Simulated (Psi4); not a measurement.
**GeSe (Germanium monoselenide) at B2PLYP/aug-cc-pVTZ (density fitting for correlation)**

Aim: the vertical ionisation energy of GeSe (Germanium monoselenide) at B2PLYP/aug-cc-pVTZ (density fitting for correlation), from 2 runs. 

Program for the calculation: Psi4 1.11.

2 further runs of the same task are left out: 2 set aside as unsound or not needed.

## Step 1: The structure to begin with

The species is GeSe (2 atoms), meant as a singlet with charge 0. As SMILES, `[Ge-]#[Se+]`. The bond length is the measured one.

Bond lengths: Ge1–Se2 2.135 Å.

## Step 2: The energy at B2PLYP/aug-cc-pVTZ (density fitting for correlation)

gese_ase.py reads:

```python
import numpy as np
from ase.calculators.psi4 import Psi4
from ase import Atoms

a = Atoms(['Ge', 'Se'], positions=[
    [0.000000, 0.000000, 0.000000],
    [0.000000, 0.000000, 2.134629],
])
calc = Psi4(atoms=a, method='b2plyp', basis='aug-cc-pVTZ', memory='1600MB', num_threads=1, charge=0, multiplicity=1, label='calc', reference='rks')
calc.psi4.set_options({'puream': True, 'e_convergence': 1e-09, 'd_convergence': 1e-08, 'scf_type': 'pk', 'dft_radial_points': 99, 'dft_spherical_points': 590, 'num_frozen_docc': 18})
a.calc = calc

print(f'energy: {a.get_potential_energy():.6f} eV')
```

The run is started by

```sh
$ python gese_ase.py
```

calc.dat:

```text
[...]
  Running in c1 symmetry.
[...]
  Nuclear repulsion =  269.716566770600423
[...]
  Multiplicity = 1
[...]
  Nalpha       = 33
  Nbeta        = 33
[...]
    Number of basis functions: 118
[...]
   @RKS iter   1: -4476.50152825392706   -5.21810e+00   2.03982e-02 DIIS/ADIIS
[...]
   @RKS iter  11: -4477.77745420255633   -1.36424e-11   2.56253e-09 DIIS
[...]
    Orbital Energies [Eh]
    ---------------------
    Doubly Occupied:
       1A   -456.789088     2A   -401.503047     3A    -59.130055
       4A    -52.993067     5A    -52.993067     6A    -52.992754
       7A    -50.803630     8A    -45.143277     9A    -45.143277
      10A    -45.140957    11A     -8.254759    12A     -6.655225
      13A     -6.107386    14A     -6.107237    15A     -6.107237
      16A     -4.744456    17A     -4.744456    18A     -4.737606
      19A     -2.309852    20A     -2.309023    21A     -2.309023
      22A     -2.309013    23A     -2.309013    24A     -1.423713
      25A     -1.423713    26A     -1.417366    27A     -1.417262
      28A     -1.417262    29A     -0.772587    30A     -0.510890
      31A     -0.314138    32A     -0.306449    33A     -0.306449
[...]
  @RKS Final Energy: -4477.77745420255633
   => Energetics <=
    Nuclear Repulsion Energy =            269.7165667706004228
    One-Electron Energy =               -6777.4183542871378449
    Two-Electron Energy =                2108.9391770709189586
    DFT Exchange-Correlation Energy =     -79.0148437569379780
    Empirical Dispersion Energy =           0.0000000000000000
    VV10 Nonlocal Energy =                  0.0000000000000000
    Total Energy =                      -4477.7774542025563278
[...]
 Multipole Moments:
 ------------------------------------------------------------------------------------
     Multipole            Electronic (a.u.)      Nuclear  (a.u.)        Total (a.u.)
 ------------------------------------------------------------------------------------
 L = 1.  Multiply by 2.5417464519 to convert [e a0] to [Debye]
 Dipole X            :          0.0000000            0.0000000            0.0000000
 Dipole Y            :          0.0000000            0.0000000            0.0000000
 Dipole Z            :          0.3160733           -1.1539755           -0.8379022
 Magnitude           :                                                    0.8379022
[...]
```

The script printed:

```text
energy: -121850.080012 eV
```

It took 35 s on 1 thread of AMD EPYC 9B45 (Zen 5), shared host; peak memory 1.5 GiB.

## Step 3: The doublet cation, same level

gese.py reads:

```python
import psi4

psi4.set_memory(1600000000)
psi4.set_num_threads(1)
psi4.set_output_file('gese.out', False)

molecule = psi4.geometry("""
1 2
Ge     0.000000     0.000000     0.000000
Se     0.000000     0.000000     2.134629
symmetry c1
""")

options = {'reference': 'uks', 'puream': True, 'e_convergence': 1e-09, 'd_convergence': 1e-08, 'scf_type': 'pk', 'dft_radial_points': 99, 'dft_spherical_points': 590, 'num_frozen_docc': 18, 'maxiter': 100}
psi4.set_options(options)

e = psi4.energy('b2plyp/aug-cc-pVTZ', molecule=molecule)
print('E =', round(e, 9))
```

The run is started by

```sh
$ python gese.py
```

gese.out:

```text
[...]
  Running in c1 symmetry.
[...]
  Nuclear repulsion =  269.716566770600423
[...]
  Multiplicity = 2
[...]
  Nalpha       = 33
  Nbeta        = 32
[...]
    Number of basis functions: 118
[...]
   @UKS iter   1: -4476.30781183138424   -5.02438e+00   1.97615e-02 DIIS/ADIIS
[...]
   @UKS iter  13: -4477.43489038135431   -1.09139e-11   4.72575e-09 DIIS
[...]
   @S^2 Observed:                7.559560452E-01
[...]
    Orbital Energies [Eh]
    ---------------------
    Alpha Occupied:
       1A   -457.073096     2A   -401.763386     3A    -59.413080
       4A    -53.279883     5A    -53.274847     6A    -53.274842
       7A    -51.063103     8A    -45.403244     9A    -45.402176
      10A    -45.400177    11A     -8.539610    12A     -6.915365
      13A     -6.402078    14A     -6.388268    15A     -6.386682
      16A     -5.006027    17A     -5.002419    18A     -4.996722
      19A     -2.600415    20A     -2.597552    21A     -2.595965
      22A     -2.586823    23A     -2.586255    24A     -1.683992
      25A     -1.683621    26A     -1.678536    27A     -1.676626
      28A     -1.675261    29A     -1.067703    30A     -0.767408
      31A     -0.609859    32A     -0.568370    33A     -0.559288
[...]
  @UKS Final Energy: -4477.43489038135431
   => Energetics <=
    Nuclear Repulsion Energy =            269.7165667706004228
    One-Electron Energy =               -6759.6136275408825895
    Two-Electron Energy =                2091.3637698175116384
    DFT Exchange-Correlation Energy =     -78.9015994285833813
    Empirical Dispersion Energy =           0.0000000000000000
    VV10 Nonlocal Energy =                  0.0000000000000000
    Total Energy =                      -4477.4348903813543075
[...]
 Multipole Moments:
 ------------------------------------------------------------------------------------
     Multipole            Electronic (a.u.)      Nuclear  (a.u.)        Total (a.u.)
 ------------------------------------------------------------------------------------
 L = 1.  Multiply by 2.5417464519 to convert [e a0] to [Debye]
 Dipole X            :          0.0000000            0.0000000            0.0000000
 Dipole Y            :          0.0000000            0.0000000            0.0000000
 Dipole Z            :          0.4510272           -1.1539755           -0.7029483
 Magnitude           :                                                    0.7029483
[...]
```

The script printed:

```text
E = -4477.545650725
```

Wall time 39 s (1 thread of AMD EPYC 9B45 (Zen 5), shared host); peak memory 1.5 GiB.

## Step 4: Summary of results

Level: B2PLYP/aug-cc-pVTZ (density fitting for correlation), 18 core orbitals frozen.

| quantity | value |
| --- | --- |
| singlet GeSe: total energy | -4477.90788 Eh |
| singlet GeSe: HOMO energy (SCF part's orbitals) | -8.34 eV |
| singlet GeSe: LUMO energy (SCF part's orbitals) | -1.47 eV |
| singlet GeSe: HOMO–LUMO gap (SCF part's orbitals) | 6.87 eV |
| doublet cation: total energy | -4477.54565 Eh |
| doublet cation: HOMO energy (SCF part's orbitals) (highest over α and β) | -15.03 eV |
| doublet cation: LUMO energy (SCF part's orbitals) (lowest over α and β) | -10.44 eV |
| doublet cation: ⟨S²⟩ | 0.756 |
| vertical ionisation energy (to the doublet cation) | 9.857 eV |

**Reading.** Removing an electron at fixed nuclei costs 9.86 eV (951 kJ/mol). The negative HOMO energy of the first species, 8.34 eV, lies 1.52 eV below that difference.
